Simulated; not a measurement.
# YRh3Pb2: the cost of one run

Computed with an electronic-structure code (DFT PBEsol, scalar-relativistic, plane waves, PAW, unless a step's input says otherwise).

## (1) The structure to begin with

The structure is hexagonal, space group P6/mmm (No. 191). The conventional cell has a = 5.472 Å, b = 5.472 Å, c = 3.604 Å, α = 90.00°, β = 90.00°, γ = 120.00°. Around Y (site symmetry 6/mmm) lie 6 Si at 3.16 Å and 12 Rh at 3.28 Å and 2 Y at 3.60 Å. Si (site symmetry -6m2) is surrounded by 6 Rh at 2.40 Å and 3 Y at 3.16 Å. Around Rh (site symmetry mmm) lie 4 Si at 2.40 Å and 4 Rh at 2.74 Å.

Coordinates:

```
Y Si Rh
1.0
     5.47194    0.00000    0.00000
    -2.73597    4.73884    0.00000
     0.00000    0.00000    3.60374
Y Si Rh
1 2 3
Direct
  0.00000 0.00000 0.00000
  0.66667 0.33333 0.00000
  0.33333 0.66667 0.00000
  0.00000 0.50000 0.50000
  0.50000 0.50000 0.50000
  0.50000 0.00000 0.50000
```

The structure comes from the Materials Project (structure only).

## (2) Substitution of an element, cell strained: Si → Pb, first probe

What differs from the listed cell: Pb takes all sites of Si, and lengths are scaled by 1.050 as a first guess of the size; strain xx, yy, zz, yz, xz, xy = -0.7, -0.7, -3.7, +0.0, +0.0, +0.0 %.

Input file input.yaml:

```yaml
crystal:
  lattice:
    - [5.7065388742, 0.0, 0.0]
    - [-2.8532694371, 4.9420076328, 0.0]
    - [0.0, 0.0, 3.6447121318]
  atoms:
    - { symbol: "Y", position: [0.0, 0.0, 0.0] }
    - { symbol: Pb, position: [0.6666666667, 0.3333333333, 0.0] }
    - { symbol: Pb, position: [0.3333333333, 0.6666666667, 0.0] }
    - { symbol: Rh, position: [0.0, 0.5, 0.5] }
    - { symbol: Rh, position: [0.5, 0.5, 0.5] }
    - { symbol: Rh, position: [0.5, 0.0, 0.5] }
basis:
  ecutwfc: 420
kpoints:
  mp_grid: { grid: [6, 6, 6] }
hamiltonian:
  xc: pbesol
scf:
  occupations: { method: gaussian, width: 0.1 }
output:
  forces: true
  stress: true
  eigenvalues: true
```

What time and memory should one allow on 1 thread of an Arm CPU, shared host?

About 20 s, with a peak of 0.51 GiB.
